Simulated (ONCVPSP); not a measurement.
# Pseudopotential generation for fluorine: ONCV, PBEsol

Task: generate the file, and judge it by its errors in other configurations, its logarithmic derivatives, its ghosts and its cutoff.

Method: ONCVPSP 4.0.1.1 (patched build), PBEsol, scalar-relativistic.

### 1 The design

The settings as typed:

```
element                 : fluorine (F, Z = 9)
type                    : optimised norm-conserving Vanderbilt (ONCV)
frozen core             : [He]
valence charge          : 7
reference configuration : 2s2 2p5
partial waves           : 2s: rc 0.55 bohr, ncon 4, nbas 8, qcut 9.5 1/bohr, 2 projectors, debl 3.9 Ha; 2p: rc 1.35 bohr, ncon 4, nbas 8, qcut 11.6 1/bohr, 2 projectors, debl 1.2 Ha; d scattering state at 0.45 Ha: rc 1.35 bohr, ncon 5, nbas 9, qcut 6.5 1/bohr, 2 projectors, debl 3.6 Ha
local potential         : polynomial inside 0.45 bohr (lpopt 1, dvloc0 0 Ha)
core correction         : polynomial model core, fcfact 0.4
```

The nodes and maxima of the atom's own shells, from an earlier all-electron run, set the scale for the radii.

All-electron outer shells of the reference configuration (PBEsol, scalar-relativistic, ld1.x):

```
shell  level (eV)  outermost node (bohr)  outermost maximum (bohr)
   1s     -661.16                      –                      0.11
   2s      -29.72                   0.24                      0.76
   2p      -11.05                      –                      0.71
```

### 2 The generation run

File F.dat:

```
# ATOM AND REFERENCE CONFIGURATION
# atsym  z   nc   nv     iexc    psfile
  F 9.00    1    2  -116133      upf
#
#   n    l    f
    1    0    2.00
    2    0    2.00
    2    1    5.00
#
# PSEUDOPOTENTIAL AND OPTIMIZATION
# lmax
    2
#
#   l,   rc,      ep,       ncon, nbas, qcut
    0    0.55    0.00    4    8    9.50
    1    1.35    0.00    4    8   11.60
    2    1.35    0.45    5    9    6.50
#
# LOCAL POTENTIAL
# lloc, lpopt,  rc(5),   dvloc0
    4    1    0.45    0.00
#
# VANDERBILT-KLEINMAN-BYLANDER PROJECTORs
# l, nproj, debl
    0    2    3.90
    1    2    1.20
    2    2    3.60
#
# MODEL CORE CHARGE
# icmod, fcfact, rcfact
    1    0.40    0.00
#
# LOG DERIVATIVE ANALYSIS
# epsh1, epsh2, depsh
   -3.00    5.00    0.02
#
# OUTPUT GRID
# rlmax, drl
    6.00    0.01
#
# TEST CONFIGURATIONS
# ncnf
    4
# nvcnf
#   n    l    f
    2
    2    0    2.00
    2    1    4.00
#
    2
    2    0    2.00
    2    1    3.00
#
    2
    2    0    2.00
    2    1    2.00
#
    2
    2    0    1.00
    2    1    5.00
#
```

Run with:

```sh
$ oncvpsp.x < F.dat > F.out
```

Output in F.out (without the consistency checks and plot data):

```text
ONCVPSP  (Optimized Norm-Conservinng Vanderbilt PSeudopotential)
scalar-relativistic version 4.0.1.1, modified

#   n    l    f        energy (Ha)
    1    0    2.00    -2.4297297E+01
    2    0    2.00    -1.0922101E+00
    2    1    5.00    -4.0614829E-01

Reference configufation results
  iterations    20
  all-electron total energy (Ha)   -9.94479506D+01

Begin loop to  construct optimized pseudo wave functions
and semi-local pseudopoentials for all angular momenta

   Wellstate for l =  0  n =  4
     eigenvalue =   2.8078
     asymptotic potential =   3.3078
     half-point radius =  2.6347

Calculating optimized projector #   1

 for l=   0

    Fraction of norm inside rc  0.129781
    Optimizing pswf for qcut=   9.50 a_B^-1,  ecut=  45.09 Ha
    Residual kinetic energy error=  3.60D-03 Ha

    Energy error per electron        Cutoff
         Ha          eV             Ha
         0.01000     0.27211       36.80
         0.00100     0.02721       95.32
         0.00010     0.00272      519.37
         0.00001     0.00027      634.41

Calculating optimized projector #   2

 for l=   0

    Fraction of norm inside rc  0.025297
    Optimizing pswf for qcut=   9.50 a_B^-1,  ecut=  45.09 Ha
    Residual kinetic energy error=  5.38D-03 Ha

    Energy error per electron        Cutoff
         Ha          eV             Ha
         0.01000     0.27211       32.41
         0.00100     0.02721      230.48
         0.00010     0.00272      711.54
         0.00001     0.00027      817.69

   Wellstate for l =  1  n =  3
     eigenvalue =   0.7939
     asymptotic potential =   1.2939
     half-point radius =  3.0875

Calculating optimized projector #   1

 for l=   1

    Fraction of norm inside rc  0.725978
    Optimizing pswf for qcut=  11.61 a_B^-1,  ecut=  67.45 Ha
    Residual kinetic energy error=  5.05D-08 Ha

    Energy error per electron        Cutoff
         Ha          eV             Ha
         0.01000     0.27211       32.72
         0.00100     0.02721       42.21
         0.00010     0.00272       50.09
         0.00001     0.00027       56.28

Calculating optimized projector #   2

 for l=   1

    Fraction of norm inside rc  0.132187
    Optimizing pswf for qcut=  11.61 a_B^-1,  ecut=  67.45 Ha
    Residual kinetic energy error=  8.99D-08 Ha

    Energy error per electron        Cutoff
         Ha          eV             Ha
         0.01000     0.27211       30.20
         0.00100     0.02721       41.00
         0.00010     0.00272       49.88
         0.00001     0.00027       56.76

   Wellstate for l =  2  n =  3
     eigenvalue =   0.4500
     asymptotic potential =   0.9500
     half-point radius =  5.6126

   Wellstate for l =  2  n =  5
     eigenvalue =   4.0500
     asymptotic potential =   4.5500
     half-point radius =  3.1963

Calculating optimized projector #   1

 for l=   2

    Fraction of norm inside rc  0.008687
    Optimizing pswf for qcut=   6.50 a_B^-1,  ecut=  21.15 Ha
    Residual kinetic energy error=  1.87D-05 Ha

    Energy error per electron        Cutoff
         Ha          eV             Ha
         0.01000     0.27211        1.84
         0.00100     0.02721        6.68
         0.00010     0.00272       15.01
         0.00001     0.00027       24.10

Calculating optimized projector #   2

 for l=   2

    Fraction of norm inside rc  0.140058
    Optimizing pswf for qcut=   6.50 a_B^-1,  ecut=  21.15 Ha
    Residual kinetic energy error=  4.32D-03 Ha

    Energy error per electron        Cutoff
         Ha          eV             Ha
         0.01000     0.27211       17.96
         0.00100     0.02721       26.36
         0.00010     0.00272       54.97
         0.00001     0.00027      130.36

Construct Vanderbilt / Kleinmman-Bylander projectors

B matrix Hermiticity error, ll=   0
   1   2   -1.9581E-04

  Orthonormal projector coefficients  8.7941E+02  1.3158E+01

B matrix Hermiticity error, ll=   1
   1   2    7.1451E-05

  Orthonormal projector coefficients -3.1799E+00 -2.5066E+00

B matrix Hermiticity error, ll=   2
   1   2   -2.1545E-05

  Orthonormal projector coefficients -2.3291E+01 -5.3357E+00

Model core correction analysis
  based on d2Exc/dn_idn_j

d2excae - all-electron derivatives

   -4.977729D-02   -4.152577D-02
   -4.190542D-02   -3.924896D-02

d2excps - pseudofunction derivatives with no core correction

   -4.884895D-02   -4.386527D-02
   -4.424413D-02   -4.052965D-02

rms 2nd derivative error    1.833362E-03

Polynomial model core charge

d2excps - pseudofunction derivatives with core correction

   -4.810740D-02   -4.314985D-02
   -4.352884D-02   -3.981190D-02

rms 2nd derivative error    1.447289E-03

Pseudoatom total energy  -23.896817

Diagnostic tests using Vanderbilt-Kleinman-Bylander pseudopotentials
  1 or more projectors used as specified by nproj input data

   l    rcore       rmatch      e in        delta e   norm test  slope test

   0   0.5513508   0.5680910  -1.0922101   0.0000098   1.0000756   1.0000489
   0   0.5513508   0.5680910   2.8077899   0.0002561   1.0004314   1.0004314

   1   1.3524621   1.3935258  -0.4061483  -0.0000040   1.0000489   1.0000598
   1   1.3524621   1.3935258   0.7938517   0.0000001   1.0001283   1.0001283

   2   1.3524621   1.3935258   0.4500000   0.0000097   1.0000670   1.0000670
   2   1.3524621   1.3935258   4.0500000  -0.0000413   1.0007607   1.0007607

 Testing for bound ghosts
   n   l    E NL Schr. Eq   E Basis Diag.   E Cutoff

   1   0       -1.092200       -0.668381    853.78

   2   1       -0.406152       -0.402164    165.22

 Testing for highly-localized positive-energy ghosts
       l    <radius>/rc     E Basis Diag.   E Cutoff

       0        0.654565      145.304453    853.78  WARNING - GHOST(+)

       0        0.742766      304.115453    853.78  WARNING - GHOST(+)

       0        0.346365      527.069147    853.78  WARNING - GHOST(+)

       0        0.645203     1315.660185    853.78  WARNING - GHOST(+)

       2        0.536151        5.842023    240.33  WARNING - GHOST(+)

Test configuration 0

   n   l     f        eae           eps        diff
   1   0  2.0000  -24.29729709
   2   0  2.0000   -1.09221012   -1.09220031    9.82D-06
   2   1  5.0000   -0.40614829   -0.40615234   -4.05D-06

    Total energies and differences
      AE_ref= -9.94479506D+01  AE_tst= -9.94479506D+01  dif=  0.00D+00
      PS_ref= -2.38968166D+01  PS_tst= -2.38968166D+01  dif=  1.78D-14
      PSP excitation error= -1.78D-14

Test configuration 1

   n   l     f        eae           eps        diff
   1   0  2.0000  -25.05871057
   2   0  2.0000   -1.73391728   -1.73407400   -1.57D-04
   2   1  4.0000   -1.03707069   -1.03508110    1.99D-03

    Total energies and differences
      AE_ref= -9.94479506D+01  AE_tst= -9.87380723D+01  dif=  7.10D-01
      PS_ref= -2.38968166D+01  PS_tst= -2.31876081D+01  dif=  7.09D-01
      PSP excitation error=  6.70D-04

Test configuration 2

   n   l     f        eae           eps        diff
   1   0  2.0000  -26.01773783
   2   0  2.0000   -2.48991970   -2.48810614    1.81D-03
   2   1  3.0000   -1.79621314   -1.78719237    9.02D-03

    Total energies and differences
      AE_ref= -9.94479506D+01  AE_tst= -9.73313756D+01  dif=  2.12D+00
      PS_ref= -2.38968166D+01  PS_tst= -2.17857783D+01  dif=  2.11D+00
      PSP excitation error=  5.54D-03

Test configuration 3

   n   l     f        eae           eps        diff
   1   0  2.0000  -27.15917811
   2   0  2.0000   -3.34176194   -3.33340283    8.36D-03
   2   1  2.0000   -2.66750771   -2.64250455    2.50D-02

    Total energies and differences
      AE_ref= -9.94479506D+01  AE_tst= -9.51084546D+01  dif=  4.34D+00
      PS_ref= -2.38968166D+01  PS_tst= -1.95788575D+01  dif=  4.32D+00
      PSP excitation error=  2.15D-02

Test configuration 4

   n   l     f        eae           eps        diff
   1   0  2.0000  -25.05902907
   2   0  1.0000   -1.74046665   -1.74195628   -1.49D-03
   2   1  5.0000   -1.04174687   -1.04278795   -1.04D-03

    Total energies and differences
      AE_ref= -9.94479506D+01  AE_tst= -9.80402853D+01  dif=  1.41D+00
      PS_ref= -2.38968166D+01  PS_tst= -2.24885261D+01  dif=  1.41D+00
      PSP excitation error= -6.25D-04
```

It took 5.6 s on 1 thread of Neoverse-N1, shared host.

All-electron and pseudo partial waves u(r) = r·R(r), from the program's wave files:

```
r (bohr)    2s AE   2s PS   2p AE   2p PS
   0.068  -0.4313  0.0714  0.0734  0.0298
   0.135  -0.3912  0.1524  0.2190  0.1128
   0.202  -0.1685  0.2469  0.3781  0.2373
   0.270   0.1063  0.3620  0.5258  0.3882
   0.338   0.3663  0.4925  0.6490  0.5444
   0.405   0.5824  0.6239  0.7443  0.6859
   0.473   0.7533  0.7580  0.8154  0.8035
   0.540   0.8752  0.8751  0.8628  0.8866
   0.608   0.9572  0.9571  0.8914  0.9369
   0.675   1.0035  1.0034  0.9038  0.9563
   0.742   1.0223  1.0223  0.9036  0.9525
   0.810   1.0196  1.0195  0.8935  0.9323
   0.878   1.0003  1.0003  0.8760  0.9028
   0.945   0.9696  0.9695  0.8532  0.8694
   1.013   0.9300  0.9300  0.8261  0.8345
   1.080   0.8856  0.8855  0.7968  0.8004
   1.148   0.8372  0.8372  0.7654  0.7665
   1.215   0.7879  0.7879  0.7335  0.7337
   1.283   0.7375  0.7375  0.7007  0.7007
   1.350   0.6885  0.6885  0.6685  0.6685
   1.418   0.6400  0.6400  0.6363  0.6362
   1.485   0.5940  0.5940  0.6051  0.6051
   1.553   0.5493  0.5493  0.5743  0.5743
   1.620   0.5076  0.5076  0.5450  0.5449
   1.688   0.4676  0.4676  0.5162  0.5162
   1.755   0.4307  0.4307  0.4889  0.4889
```

Densities times 4π (e/bohr³); a dash where the program caps the true core:

```
r (bohr)  pseudo valence  true core  model core
   0.068           3.161          –       127.6
   0.202           9.882          –       80.06
   0.338           17.22      15.75       15.67
   0.473           19.56      1.718       1.718
   0.608           16.83     0.1954      0.1954
   0.742           12.04    0.02323     0.02323
   0.878           7.883   0.002747    0.002747
   1.013           5.079  0.0003369   0.0003369
   1.148           3.293  4.209e-05   4.209e-05
   1.283           2.153  5.298e-06   5.298e-06
   1.418           1.415  7.093e-07   7.093e-07
   1.553          0.9341      1e-07       1e-07
   1.688           0.621          0           0
```

### 3 Transferability, from the output's test configurations

Excitation and ionisation energies from 2s2 2p5, with the error of the potential.

| valence configuration | charge | ΔE all-electron (eV) | error AE − PS (meV) |
| --- | --- | --- | --- |
| 2s2 2p4 | +1 | 19.317 | +18 |
| 2s2 2p3 | +2 | 57.595 | +151 |
| 2s2 2p2 | +3 | 118.083 | +585 |
| 2s1 2p5 | +1 | 38.305 | -17 |

### 4 Does it scatter like the atom?

Taken from the files of the generation run. The phase is arctan(r·R′/R) of the radial function R, unwrapped, with energies in Ha. A pole is an energy at which the radial function vanishes at the test radius. The pseudo phase is shifted by a multiple of π to meet the all-electron one at the reference energy. Levels narrower than the energy grid can be missing from the poles. The last column is the largest difference on the grid between −0.5 and +0.5 Ha.

```tsv
channel	radius (bohr)	reference (Ha)	poles AE	poles PS	window around the reference with phases within 0.05 rad (Ha)	largest difference near zero (rad)
s	0.56	-1.09	none	none	the whole range	0.000
p	1.37	-0.41	0.48	0.48	the whole range	0.000
d	1.37	0.45	none	none	the whole range	0.000
```

Phases (rad) along the scan:

```
E (Ha)    d AE    d PS    s AE    s PS
 -2.98   1.234   1.234   0.163   0.163
 -2.54   1.209   1.209   0.089   0.089
 -2.10   1.180   1.179   0.012   0.012
 -1.66   1.143   1.143  -0.067  -0.067
 -1.22   1.096   1.096  -0.146  -0.146
 -0.78   1.035   1.035  -0.226  -0.226
 -0.34   0.951   0.951  -0.304  -0.304
  0.10   0.832   0.832  -0.380  -0.380
  0.54   0.652   0.652  -0.454  -0.454
  0.98   0.375   0.375  -0.524  -0.524
  1.42  -0.020  -0.020  -0.591  -0.591
  1.86  -0.458  -0.458  -0.653  -0.653
  2.30  -0.807  -0.808  -0.712  -0.712
  2.74  -1.041  -1.042  -0.766  -0.766
  3.18  -1.195  -1.195  -0.817  -0.817
  3.62  -1.302  -1.302  -0.864  -0.864
  4.06  -1.380  -1.380  -0.908  -0.908
  4.50  -1.440  -1.440  -0.949  -0.949
  4.94  -1.490  -1.492  -0.986  -0.986
```

### 5 Convergence and ghost test

From the same output: the cutoffs (Ha) at which the residual kinetic energy of the hardest occupied pseudo-wave falls to 1 and 0.1 mHa per electron are 95 Ha and 519 Ha.

The program's own ghost test: no bound ghost flagged; GHOST(+) flagged for s at 3953.9 eV, s at 8275.4 eV, s at 14342.3 eV, s at 35800.9 eV, d at 159.0 eV.

Cutoff (Ha) at which the first wave of each channel reaches a given error (Ha per electron):

```
  error      s     p     d
1.0e-02   36.8  32.7   1.8
3.2e-03   46.6  37.8   3.7
1.0e-03   95.3  42.2   6.7
3.2e-04  303.3  46.3  10.7
1.0e-04  519.4  50.1  15.0
3.2e-05  578.1  53.3  19.2
1.0e-05  634.4  56.3  24.1
```

### 6 What came out

| quantity | value |
| --- | --- |
| cutoffs for 1 and 0.1 mHa per electron, occupied waves | 95 Ha and 519 Ha |
| bound ghosts | none found |
| GHOST(+) flags | s at 3954 eV, s at 8275 eV, s at 14342 eV, d at 159 eV (1 near or above the test basis's cutoff) |
| largest test error (AE − PS) | +585 meV, for 2s2 2p2 |
| largest phase difference near zero energy, channels read | 0.000 rad |
| rms error of d²Exc/dn², without and with the model core | 1.83 and 1.45 mHa |

In words: By total energies transferability is poor: the largest error is 585 meV on 118.1 eV, for 2s2 2p2. That test lies far up in energy; among those under 40 eV, nearer to bonding, the largest error is 18 meV. The potential is very hard: the looser tolerance needs 95 Ha. The tighter tolerance needs 519 Ha, and converged work needs a cutoff nearer that. At the looser tolerance the 2s wave is the slowest; 2p needs 42 Ha. No bound ghost shows below the valence levels. Near zero energy the phases of the channels with partial waves agree within 0.001 rad. The program also flags highly localised states, GHOST(+) (s, d).
